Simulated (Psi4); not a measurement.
# CH2FNOSi (SMILES O=C=N[SiH2]F) at BLYP/cc-pVDZ

What is the vertical ionisation energy of CH2FNOSi at BLYP/cc-pVDZ? 

Program for the calculation: Psi4 1.11.

2 further runs of the same task are left out: 2 set aside as unsound or not needed.

## Step 1: The molecule

CH2FNOSi: 7 atoms, total charge 0, spin state singlet. As SMILES, `O=C=N[SiH2]F`. The shape is that of a PBE0-D4/def2-TZVP optimisation. This is one conformer, not always the lowest.

Bond lengths: O1–C2 1.162 Å, C2–N3 1.195 Å, N3–Si4 1.694 Å, Si4–F5 1.591 Å, Si4–H6 1.475 Å, Si4–H7 1.475 Å. Angles: O1–C2–N3 178.4°, C2–N3–Si4 166.0°, N3–Si4–F5 109.2°, N3–Si4–H6 109.0°, N3–Si4–H7 109.0°, F5–Si4–H6 108.2°, F5–Si4–H7 108.2°, H6–Si4–H7 113.2°.

## Step 2: Energy and gradient at BLYP/cc-pVDZ

Contents of run.py:

```python
import psi4

psi4.set_memory('2200 MB')
psi4.set_num_threads(1)
psi4.set_output_file('psi4.out', False)

molecule = psi4.geometry("""
O     -0.573800    -2.908000    -0.552000
C     -0.306900    -1.816900    -0.256100
N     -0.019000    -0.706200     0.076100
Si     0.212100     0.968300     0.188900
F     -0.420200     1.671000    -1.091000
H     -0.490300     1.470300     1.384800
H      1.659300     1.253600     0.203700
units angstrom
symmetry c1
""")

options = {'basis': 'cc-pVDZ', 'puream': True, 'e_convergence': 1e-09, 'd_convergence': 1e-08, 'scf_type': 'pk', 'dft_radial_points': 99, 'dft_spherical_points': 590}
psi4.set_options(options)

e, wfn = psi4.gradient("blyp", molecule=molecule, return_wfn=True)
psi4.oeprop(wfn, "WIBERG_LOWDIN_INDICES", "DIPOLE", "MAYER_INDICES")
print('gradient / Eh bohr^-1')
print(e.np.round(6))
print(f'energy = {wfn.energy():.10f} Eh')
```

Started as:

```
$ python run.py
```

psi4.out:

```text
[...]
  Running in c1 symmetry.
[...]
  Nuclear repulsion =  204.922898825379804
[...]
  Multiplicity = 1
[...]
  Nalpha       = 23
  Nbeta        = 23
[...]
    Number of basis functions: 84
[...]
   @RKS iter   1:  -558.35238660960590   -7.31901e-02   1.05582e-02 DIIS/ADIIS
[...]
   @RKS iter  12:  -558.67063152209550   -5.79803e-12   7.38322e-09 DIIS
[...]
    Orbital Energies [Eh]
    ---------------------
    Doubly Occupied:
       1A    -65.571194     2A    -24.300640     3A    -18.844125
       4A    -14.040240     5A    -10.064936     6A     -5.132727
       7A     -3.554703     8A     -3.551831     9A     -3.549256
      10A     -1.085820    11A     -1.018322    12A     -0.857905
      13A     -0.575921    14A     -0.456151    15A     -0.438077
      16A     -0.419196    17A     -0.417592    18A     -0.391506
      19A     -0.387508    20A     -0.349921    21A     -0.313848
      22A     -0.272872    23A     -0.260462
[...]
  @RKS Final Energy:  -558.67063152209550
   => Energetics <=
    Nuclear Repulsion Energy =            204.9228988253798036
    One-Electron Energy =               -1177.4287458597996192
    Two-Electron Energy =                 466.9404190697912895
    DFT Exchange-Correlation Energy =     -53.1052035574669006
    Empirical Dispersion Energy =           0.0000000000000000
    VV10 Nonlocal Energy =                  0.0000000000000000
    Total Energy =                       -558.6706315220955048
[...]
  -Total Gradient:
     Atom            X                  Y                   Z
    ------   -----------------  -----------------  -----------------
       1        0.011339214745     0.046986606603     0.012445304276
       2       -0.000560895218    -0.004784168758    -0.000120425020
       3       -0.007688501536    -0.018783260150    -0.011009056113
       4       -0.018017472705     0.002441459540    -0.033155350490
       5        0.018971580146    -0.021849384122     0.038537058003
       6        0.003349312398    -0.002545886100    -0.006349035956
       7       -0.007428252454    -0.001456525458    -0.000410775901
[...]
 Multipole Moments:
 ------------------------------------------------------------------------------------
     Multipole            Electronic (a.u.)      Nuclear  (a.u.)        Total (a.u.)
 ------------------------------------------------------------------------------------
 L = 1.  Multiply by 2.5417464519 to convert [e a0] to [Debye]
 Dipole X            :         -1.3820285            1.6411834            0.2591550
 Dipole Y            :         -0.8421523            1.1609442            0.3187919
 Dipole Z            :         -2.3641738            2.7787097            0.4145360
 Magnitude           :                                                    0.5836348
[...]
```

On the terminal:

```text
gradient / Eh bohr^-1
[[ 0.011339  0.046987  0.012445]
 [-0.000561 -0.004784 -0.00012 ]
 [-0.007689 -0.018783 -0.011009]
 [-0.018017  0.002441 -0.033155]
 [ 0.018972 -0.021849  0.038537]
 [ 0.003349 -0.002546 -0.006349]
 [-0.007428 -0.001457 -0.000411]]
energy = -558.6706315221 Eh
```

Wall time 20 s (1 thread of Intel Xeon 6975P-C (Granite Rapids), shared host); peak memory 1.2 GiB.

## Step 3: The doublet cation, same level

Contents of calc.inp:

```
memory 2200 MB

molecule {
  1 2
  O     -0.573800    -2.908000    -0.552000
  C     -0.306900    -1.816900    -0.256100
  N     -0.019000    -0.706200     0.076100
  Si     0.212100     0.968300     0.188900
  F     -0.420200     1.671000    -1.091000
  H     -0.490300     1.470300     1.384800
  H      1.659300     1.253600     0.203700
  symmetry c1
}

set basis cc-pVDZ
set reference uks
set puream true
set e_convergence 1e-09
set d_convergence 1e-08
set scf_type pk
set dft_radial_points 99
set dft_spherical_points 590
set maxiter 100

result, w = gradient("blyp", return_wfn=True)
oeprop(w, "LOWDIN_CHARGES", "MAYER_INDICES", "DIPOLE", title="BLYP")
print_variables()
```

Started as:

```
$ psi4 -i calc.inp -o calc.out -n 1
```

calc.out, cut to the lines that bear on the results:

```text
[...]
  Running in c1 symmetry.
[...]
  Nuclear repulsion =  204.922898825379804
[...]
  Multiplicity = 2
[...]
  Nalpha       = 23
  Nbeta        = 22
[...]
    Number of basis functions: 84
[...]
   @UKS iter   1:  -558.02710966429743    2.52087e-01   9.36928e-03 DIIS/ADIIS
[...]
   @UKS iter  16:  -558.28851879609135   -6.82121e-13   3.27956e-09 DIIS
[...]
   @S^2 Observed:                7.549911710E-01
[...]
  @UKS Final Energy:  -558.28851879609135
   => Energetics <=
    Nuclear Repulsion Energy =            204.9228988253798036
    One-Electron Energy =               -1166.0629923509877699
    Two-Electron Energy =                 455.5753211355070107
    DFT Exchange-Correlation Energy =     -52.7237464059903402
    Empirical Dispersion Energy =           0.0000000000000000
    VV10 Nonlocal Energy =                  0.0000000000000000
    Total Energy =                       -558.2885187960913527
[...]
  -Total Gradient:
     Atom            X                  Y                   Z
    ------   -----------------  -----------------  -----------------
       1        0.006649909876     0.027532419374     0.007336246317
       2        0.009949367181     0.038164612274     0.011324402076
       3       -0.014796663389    -0.033688689639    -0.021050942707
       4       -0.004123115696    -0.014806766278    -0.005065216177
       5        0.012791633437    -0.016097877939     0.026280949377
       6        0.006335989282    -0.001737346033    -0.015814810959
       7       -0.016842291655     0.000643180784    -0.003073261460
[...]
 Multipole Moments:
 ------------------------------------------------------------------------------------
     Multipole            Electronic (a.u.)      Nuclear  (a.u.)        Total (a.u.)
 ------------------------------------------------------------------------------------
 L = 1.  Multiply by 2.5417464519 to convert [e a0] to [Debye]
 Dipole X            :         -1.0557153            1.6411834            0.5854681
 Dipole Y            :         -1.0234927            1.1609442            0.1374514
 Dipole Z            :         -1.7386007            2.7787097            1.0401090
 Magnitude           :                                                    1.2014543
[...]
```

It took 27 s on 1 thread of Intel Xeon 6975P-C (Granite Rapids), shared host; peak memory 1.2 GiB.

## Step 4: What came out

Level: BLYP/cc-pVDZ.

| quantity | value |
| --- | --- |
| singlet CH2FNOSi: total energy | -558.67063 Eh |
| singlet CH2FNOSi: dipole moment | 1.48 D |
| singlet CH2FNOSi: HOMO energy | -7.09 eV |
| singlet CH2FNOSi: LUMO energy | -0.70 eV |
| singlet CH2FNOSi: HOMO–LUMO gap | 6.39 eV |
| singlet CH2FNOSi: largest force on an atom | 2.567 eV/Å |
| doublet cation: total energy | -558.28852 Eh |
| doublet cation: HOMO energy (highest over α and β) | -14.27 eV |
| doublet cation: LUMO energy (lowest over α and β) | -13.63 eV |
| doublet cation: ⟨S²⟩ | 0.755 |
| doublet cation: largest force on an atom | 2.180 eV/Å |
| vertical ionisation energy (to the doublet cation) | 10.398 eV |

The vertical ionisation energy comes to 10.40 eV (240 kcal/mol). The largest force (singlet CH2FNOSi) is 2.57 eV/Å: the shape isn't a stationary point for this species at this level. −ε(HOMO) before ionisation, 7.09 eV, is 3.31 eV below this ionisation energy.
